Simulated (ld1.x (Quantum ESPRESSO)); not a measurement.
# A TM potential for tungsten, from input to tests, part 2 of 2

Do these settings give a usable potential? It is generated, then checked for transferability, scattering, ghosts and hardness.

ld1.x (Quantum ESPRESSO) 7.5; PBEsol, scalar-relativistic. The steps go on from the part before.

## (3) Configuration tests

Input file W.test.in:

```
 &input
   title='W', zed=74., rel=1, dft='PBESOL', iswitch=2,
   config='[Xe] 4f14 5d4 5f-2 6s2 6p0'
 /
 &test
   file_pseudo='W.UPF', nconf=8,
   configts(1)='5d4 6s2 6p0',
   configts(2)='5d4 6s1 6p0',
   configts(3)='5d4 6s0 6p0',
   configts(4)='5d3 6s0 6p0',
   configts(5)='5d4 6s0 6p1',
   configts(6)='5d3 6s2 6p0',
   configts(7)='5d5 6s0 6p0',
   configts(8)='5d4.5 6s1.5 6p0'
 /
```

Run with:

```console
ld1.x < W.test.in > W.test.out
```

W.test.out, the pseudopotential blocks, each with the warnings that came before it:

```text
     ---------------------- Testing the pseudopotential ----------------------

     W
     scalar relativistic calculation

     atomic number is 74.00   valence charge is  6.00
     dft =PBESOL   lsd =0 sic =0 latt =0  beta=0.20 tr2=1.0E-14
     mesh =1273 r(mesh) =  99.08072 xmin = -7.00 dx = 0.01250

     n l     nl             e AE (Ry)        e PS (Ry)    De AE-PS (Ry)
     3 2     5D   1( 4.00)       -0.33160       -0.33160       -0.00000
     1 0     6S   1( 2.00)       -0.42231       -0.42231        0.00000
     2 1     6P   1( 0.00)       -0.09787       -0.09787       -0.00000

     eps = 1.3E-15  iter =  4

     Etot =  -32275.537659 Ry,  -16137.768830 Ha, -439131.060774 eV
     Etotps =   -23.716524 Ry,     -11.858262 Ha,    -322.679744 eV

     Ekin =      13.022261 Ry,       6.511130 Ha,     177.176885 eV
     Encl =     -37.199581 Ry,     -18.599791 Ha,    -506.126085 eV
     Ehrt =      13.462528 Ry,       6.731264 Ha,     183.167024 eV
     Ecxc =     -13.600468 Ry,      -6.800234 Ha,    -185.043788 eV
     (Ecc =      -8.671091 Ry,      -4.335546 Ha,    -117.976207 eV)
     Epseu=       0.598736 Ry,       0.299368 Ha,       8.146220 eV

     ---------------------- End of pseudopotential test ----------------------

     Warning: n=2, l=1 expected 0 nodes, found 1
     ---------------------- Testing the pseudopotential ----------------------

     W
     scalar relativistic calculation

     atomic number is 74.00   valence charge is  6.00
     dft =PBESOL   lsd =0 sic =0 latt =0  beta=0.20 tr2=1.0E-14
     mesh =1273 r(mesh) =  99.08072 xmin = -7.00 dx = 0.01250

     n l     nl             e AE (Ry)        e PS (Ry)    De AE-PS (Ry)
     3 2     5D   1( 4.00)       -0.86540       -0.86358       -0.00183
     1 0     6S   1( 1.00)       -0.89848       -0.89968        0.00120
     2 1     6P   1( 0.00)       -0.49824       -0.49824        0.00000

     eps = 5.5E-16  iter =  7

     Etot =  -32274.881712 Ry,  -16137.440856 Ha, -439122.136149 eV
     Etotps =   -23.059807 Ry,     -11.529903 Ha,    -313.744657 eV
     dEtot_ae =       0.655948 Ry
     dEtot_ps =       0.656717 Ry,   Delta E=      -0.000769 Ry

     Ekin =      13.515153 Ry,       6.757576 Ha,     183.883019 eV
     Encl =     -34.092094 Ry,     -17.046047 Ha,    -463.846574 eV
     Ehrt =      10.488939 Ry,       5.244469 Ha,     142.709282 eV
     Ecxc =     -13.240206 Ry,      -6.620103 Ha,    -180.142180 eV
     (Ecc =      -8.671091 Ry,      -4.335546 Ha,    -117.976207 eV)
     Epseu=       0.268402 Ry,       0.134201 Ha,       3.651796 eV

     ---------------------- End of pseudopotential test ----------------------

     ---------------------- Testing the pseudopotential ----------------------

     W
     scalar relativistic calculation

     atomic number is 74.00   valence charge is  6.00
     dft =PBESOL   lsd =0 sic =0 latt =0  beta=0.20 tr2=1.0E-14
     mesh =1273 r(mesh) =  99.08072 xmin = -7.00 dx = 0.01250

     n l     nl             e AE (Ry)        e PS (Ry)    De AE-PS (Ry)
     3 2     5D   1( 4.00)       -1.46302       -1.46007       -0.00295
     1 0     6S   1( 0.00)       -1.41469       -1.41853        0.00384
     2 1     6P   1( 0.00)       -0.94600       -0.94600        0.00000

     eps = 6.2E-17  iter =  7

     Etot =  -32273.728137 Ry,  -16136.864069 Ha, -439106.440969 eV
     Etotps =   -21.903523 Ry,     -10.951762 Ha,    -298.012612 eV
     dEtot_ae =       1.809522 Ry
     dEtot_ps =       1.813001 Ry,   Delta E=      -0.003479 Ry

     Ekin =      13.997234 Ry,       6.998617 Ha,     190.442064 eV
     Encl =     -30.538352 Ry,     -15.269176 Ha,    -415.495451 eV
     Ehrt =       7.713032 Ry,       3.856516 Ha,     104.941151 eV
     Ecxc =     -12.851083 Ry,      -6.425541 Ha,    -174.847890 eV
     (Ecc =      -8.671091 Ry,      -4.335546 Ha,    -117.976207 eV)
     Epseu=      -0.224354 Ry,      -0.112177 Ha,      -3.052485 eV

     ---------------------- End of pseudopotential test ----------------------

     ---------------------- Testing the pseudopotential ----------------------

     W
     scalar relativistic calculation

     atomic number is 74.00   valence charge is  6.00
     dft =PBESOL   lsd =0 sic =0 latt =0  beta=0.20 tr2=1.0E-14
     mesh =1273 r(mesh) =  99.08072 xmin = -7.00 dx = 0.01250

     n l     nl             e AE (Ry)        e PS (Ry)    De AE-PS (Ry)
     3 2     5D   1( 3.00)       -2.28777       -2.29957        0.01180  !
     1 0     6S   1( 0.00)       -2.07446       -2.08128        0.00682  !
     2 1     6P   1( 0.00)       -1.51670       -1.51670        0.00000

     eps = 2.6E-17  iter =  7

     Etot =  -32271.861003 Ry,  -16135.930502 Ha, -439081.037319 eV
     Etotps =   -20.033133 Ry,     -10.016566 Ha,    -272.564655 eV
     dEtot_ae =       3.676656 Ry
     dEtot_ps =       3.683391 Ry,   Delta E=      -0.006735 Ry

     Ekin =      11.800630 Ry,       5.900315 Ha,     160.555756 eV
     Encl =     -24.342898 Ry,     -12.171449 Ha,    -331.201997 eV
     Ehrt =       4.658278 Ry,       2.329139 Ha,      63.379096 eV
     Ecxc =     -12.000914 Ry,      -6.000457 Ha,    -163.280753 eV
     (Ecc =      -8.671091 Ry,      -4.335546 Ha,    -117.976207 eV)
     Epseu=      -0.148229 Ry,      -0.074114 Ha,      -2.016757 eV

     ---------------------- End of pseudopotential test ----------------------

     BEWARE! Errors in PS-KS equations
     Warning: n=1, l=0 expected 0 nodes, found 1
     Warning: n=3, l=2 expected 0 nodes, found 1
     ---------------------- Testing the pseudopotential ----------------------

     W
     scalar relativistic calculation

     atomic number is 74.00   valence charge is  6.00
     dft =PBESOL   lsd =0 sic =0 latt =0  beta=0.20 tr2=1.0E-14
     mesh =1273 r(mesh) =  99.08072 xmin = -7.00 dx = 0.01250

     n l     nl             e AE (Ry)        e PS (Ry)    De AE-PS (Ry)
     3 2     5D   1( 4.00)       -0.95881       -1.46007        0.50126  !
     1 0     6S   1( 0.00)       -0.96567       -1.25537        0.28970  !
     2 1     6P   1( 1.00)       -0.55585       -0.66199        0.10614  !

     eps = 4.3E-16  iter = 35

     Etot =  -32274.476703 Ry,  -16137.238351 Ha, -439116.625725 eV
     Etotps =   -22.565512 Ry,     -11.282756 Ha,    -307.019430 eV
     dEtot_ae =       1.060957 Ry
     dEtot_ps =       1.151012 Ry,   Delta E=      -0.090055 Ry

     Ekin =      13.335245 Ry,       6.667622 Ha,     181.435246 eV
     Encl =     -30.538352 Ry,     -15.269176 Ha,    -415.495451 eV
     Ehrt =       7.713032 Ry,       3.856516 Ha,     104.941151 eV
     Ecxc =     -12.851083 Ry,      -6.425541 Ha,    -174.847890 eV
     (Ecc =      -8.671091 Ry,      -4.335546 Ha,    -117.976207 eV)
     Epseu=      -0.224354 Ry,      -0.112177 Ha,      -3.052485 eV

     ---------------------- End of pseudopotential test ----------------------

     ---------------------- Testing the pseudopotential ----------------------

     W
     scalar relativistic calculation

     atomic number is 74.00   valence charge is  6.00
     dft =PBESOL   lsd =0 sic =0 latt =0  beta=0.20 tr2=1.0E-14
     mesh =1273 r(mesh) =  99.08072 xmin = -7.00 dx = 0.01250

     n l     nl             e AE (Ry)        e PS (Ry)    De AE-PS (Ry)
     3 2     5D   1( 3.00)       -0.99568       -1.00297        0.00730  !
     1 0     6S   1( 2.00)       -0.96921       -0.96793       -0.00128
     2 1     6P   1( 0.00)       -0.54250       -0.54250        0.00000

     eps = 6.8E-16  iter = 10

     Etot =  -32274.885480 Ry,  -16137.442740 Ha, -439122.187418 eV
     Etotps =   -23.061611 Ry,     -11.530806 Ha,    -313.769208 eV
     dEtot_ae =       0.652180 Ry
     dEtot_ps =       0.654912 Ry,   Delta E=      -0.002733 Ry

     Ekin =      11.334089 Ry,       5.667044 Ha,     154.208137 eV
     Encl =     -32.291691 Ry,     -16.145845 Ha,    -439.350834 eV
     Ehrt =       9.907658 Ry,       4.953829 Ha,     134.800559 eV
     Ecxc =     -12.924817 Ry,      -6.462408 Ha,    -175.851088 eV
     (Ecc =      -8.671091 Ry,      -4.335546 Ha,    -117.976207 eV)
     Epseu=       0.913149 Ry,       0.456574 Ha,      12.424018 eV

     ---------------------- End of pseudopotential test ----------------------

     ---------------------- Testing the pseudopotential ----------------------

     W
     scalar relativistic calculation

     atomic number is 74.00   valence charge is  6.00
     dft =PBESOL   lsd =0 sic =0 latt =0  beta=0.20 tr2=1.0E-14
     mesh =1273 r(mesh) =  99.08072 xmin = -7.00 dx = 0.01250

     n l     nl             e AE (Ry)        e PS (Ry)    De AE-PS (Ry)
     3 2     5D   1( 5.00)       -0.74759       -0.74378       -0.00381
     1 0     6S   1( 0.00)       -0.83106       -0.83659        0.00552  !
     2 1     6P   1( 0.00)       -0.45533       -0.46095        0.00562  !

     eps = 4.5E-17  iter =  9

     Etot =  -32274.822991 Ry,  -16137.411496 Ha, -439121.337220 eV
     Etotps =   -22.994234 Ry,     -11.497117 Ha,    -312.852494 eV
     dEtot_ae =       0.714668 Ry
     dEtot_ps =       0.722290 Ry,   Delta E=      -0.007622 Ry

     Ekin =      15.365394 Ry,       7.682697 Ha,     209.056836 eV
     Encl =     -35.606978 Ry,     -17.803489 Ha,    -484.457610 eV
     Ehrt =      11.060871 Ry,       5.530436 Ha,     150.490821 eV
     Ecxc =     -13.524193 Ry,      -6.762096 Ha,    -184.006013 eV
     (Ecc =      -8.671091 Ry,      -4.335546 Ha,    -117.976207 eV)
     Epseu=      -0.289330 Ry,      -0.144665 Ha,      -3.936529 eV

     ---------------------- End of pseudopotential test ----------------------

     ---------------------- Testing the pseudopotential ----------------------

     W
     scalar relativistic calculation

     atomic number is 74.00   valence charge is  6.00
     dft =PBESOL   lsd =0 sic =0 latt =0  beta=0.20 tr2=1.0E-14
     mesh =1273 r(mesh) =  99.08072 xmin = -7.00 dx = 0.01250

     n l     nl             e AE (Ry)        e PS (Ry)    De AE-PS (Ry)
     3 2     5D   1( 4.50)       -0.28611       -0.28466       -0.00145
     1 0     6S   1( 1.50)       -0.40029       -0.40177        0.00148
     2 1     6P   1( 0.00)       -0.08884       -0.08997        0.00113

     eps = 4.3E-15  iter =  9

     Etot =  -32275.486470 Ry,  -16137.743235 Ha, -439130.364305 eV
     Etotps =   -23.664408 Ry,     -11.832204 Ha,    -321.970672 eV
     dEtot_ae =       0.051189 Ry
     dEtot_ps =       0.052116 Ry,   Delta E=      -0.000926 Ry

     Ekin =      13.868584 Ry,       6.934292 Ha,     188.691702 eV
     Encl =     -37.853647 Ry,     -18.926823 Ha,    -515.025099 eV
     Ehrt =      13.694371 Ry,       6.847186 Ha,     186.321410 eV
     Ecxc =     -13.712734 Ry,      -6.856367 Ha,    -186.571244 eV
     (Ecc =      -8.671091 Ry,      -4.335546 Ha,    -117.976207 eV)
     Epseu=       0.339017 Ry,       0.169508 Ha,       4.612559 eV

     ---------------------- End of pseudopotential test ----------------------
```

1 test gave no usable energy difference (5d4 6s0 6p1).

Energies count from the reference configuration 5d4 6s2 6p0; the error is all-electron less pseudo. A star marks tests that logged a warning. The frozen-core shift comes from a second all-electron run, not shown, with the core orbitals held at their reference shape; it is that run's ΔE less the relaxed one.

```csv
valence configuration,charge,ΔE all-electron (eV),error AE − PS (meV),frozen-core shift (meV)
5d4 6s1 6p0 *,+1,8.925,-10,+4.4
5d4 6s0 6p0,+2,24.620,-47,+19
5d3 6s0 6p0,+3,50.023,-92,+185
5d3 6s2 6p0,+1,8.873,-37,+42
5d5 6s0 6p0,+1,9.724,-104,+42
5d4.5 6s1.5 6p0,0,0.696,-13,+8.4
```

## (4) Scattering by logarithmic derivatives

Taken from the files of the generation run. The phase is arctan(r·u′/u) with u = r·R, unwrapped, with energies in Ry. A pole is an energy at which the radial function vanishes at the test radius. The pseudo phase is shifted by a multiple of π to meet the all-electron one at the reference energy. Levels narrower than the energy grid can be missing from the poles. The last column is the largest difference on the grid between −1 and +1 Ry.

```tsv
channel	radius (bohr)	reference (Ry)	poles AE	poles PS	window around the reference with phases within 0.05 rad (Ry)	largest difference near zero (rad)
s	3.29	-0.42	0.57	0.55, 4.62	below 1.8	0.007
p	3.29	-0.10	1.67	-0.76, 1.68	-0.7 to 3.1	2.966
d	3.29	-0.33	-0.11, 3.68	-0.11, 3.25	below 0.9	0.038
f	3.29	0.40	2.52	2.47	below 3.5	0.001
```

Phases (rad) along the scan:

| E (Ry) | p AE | p PS | s AE | s PS |
| --- | --- | --- | --- | --- |
| -2.00 | 1.334 | 4.467 | 1.294 | 1.294 |
| -1.52 | 1.289 | 4.420 | 1.213 | 1.212 |
| -1.04 | 1.211 | 4.329 | 1.001 | 0.999 |
| -0.56 | 1.034 | 1.053 | -0.141 | -0.142 |
| -0.08 | 0.371 | 0.371 | -1.304 | -1.305 |
| 0.40 | -0.999 | -0.990 | -1.529 | -1.532 |
| 0.88 | -1.384 | -1.379 | -1.629 | -1.636 |
| 1.36 | -1.518 | -1.515 | -1.707 | -1.723 |
| 1.84 | -1.594 | -1.595 | -1.800 | -1.847 |
| 2.32 | -1.655 | -1.661 | -1.972 | -2.190 |
| 2.80 | -1.721 | -1.741 | -2.544 | -3.770 |
| 3.28 | -1.818 | -1.889 | -3.957 | -4.432 |
| 3.76 | -2.035 | -2.465 | -4.402 | -4.591 |
| 4.24 | -2.955 | -4.119 | -4.543 | -4.668 |
| 4.72 | -4.185 | -4.484 | -4.613 | -4.723 |

## (5) Cutoff and ghost test in a Bessel basis

A separate test, outside the generator: the pseudo-atom's Hamiltonian at the reference potential is diagonalised in spherical Bessel functions j_l(qr) that vanish at 20 bohr, with q² up to the cutoff.

All-electron valence levels (Ry): 6s -0.4223, 6p -0.0979, 5d -0.3316. The lowest levels of each channel (Ry) by cutoff; the last column sums, over occupied levels, occupation times the distance from the level at 400 Ry. A positive value at high cutoff is not a bound level.

| cutoff (Ry) | s #1 | s #2 | p #1 | p #2 | d #1 | f #1 | Σ f·Δε (mRy) |
| --- | --- | --- | --- | --- | --- | --- | --- |
| 8 | -1.7376 | -0.4159 | -0.0978 | 0.0499 | -0.1046 | 0.1102 | 920.8 |
| 10 | -2.4718 | -0.4185 | -0.0979 | 0.0499 | -0.1665 | 0.1102 | 668.1 |
| 15 | -3.3741 | -0.4216 | -0.4211 | -0.0978 | -0.2611 | 0.1102 | 283.4 |
| 18 | -3.6391 | -0.4222 | -0.5767 | -0.0978 | -0.3015 | 0.1102 | 120.6 |
| 25 | -3.7305 | -0.4222 | -0.7362 | -0.0979 | -0.3253 | 0.1102 | 25.6 |
| 30 | -3.7378 | -0.4223 | -0.7594 | -0.0979 | -0.3303 | 0.1102 | 5.1 |
| 35 | -3.7380 | -0.4223 | -0.7646 | -0.0979 | -0.3314 | 0.1102 | 0.7 |
| 40 | -3.7384 | -0.4223 | -0.7650 | -0.0979 | -0.3315 | 0.1102 | 0.3 |
| 45 | -3.7387 | -0.4223 | -0.7650 | -0.0979 | -0.3315 | 0.1102 | 0.3 |
| 400 | -3.7392 | -0.4223 | -0.7656 | -0.0979 | -0.3316 | 0.1102 | 0.0 |

The sum stays within 10 mRy from 30 Ry and within 1 mRy from 35 Ry. The sum leaves out empty levels, which can need more. Ghost test: ghost states, bound below the all-electron valence or empty levels of the same l: s at -50.9 eV, p at -10.4 eV.

## (6) Summary of results

The summary covers parts 1 to 2.

| quantity | value |
| --- | --- |
| cutoffs for 10 and 1 mRy, occupied levels | 30 Ry and 35 Ry |
| bound ghosts | s at -50.87 eV, p at -10.42 eV |
| largest test error (AE − PS) | -104 meV, for 5d5 6s0 6p0 (1 test unsolved) |
| largest phase difference near zero energy, channels read | 2.966 rad |

What this shows: It has a bound ghost (s, p), a state that the atom doesn't have, and that rules the file out. By total energies transferability is poor: the largest error is 104 meV on 9.7 eV, for 5d5 6s0 6p0. Of the tests 1 gave no usable energy difference, which is a warning in itself. The potential is soft on the atom at that tolerance: the looser tolerance needs 30 Ry. The slowest occupied level is 5d: taken alone it needs 35 Ry to come within 1 mRy, against 15 Ry for 6s. Of the channels read, p scatters worst near zero energy, by up to 2.97 rad. A step near π is an extra or missing state, not a misfit of shape. The pseudo curves have a pole with no partner nearby in the atom's: p at -0.76 Ry. All of this concerns the isolated atom, not yet a solid.

Cost: the calculation behind this took 2.8 s of wall time on one thread of Arm Neoverse V1. The machine was shared, so the time is rough.
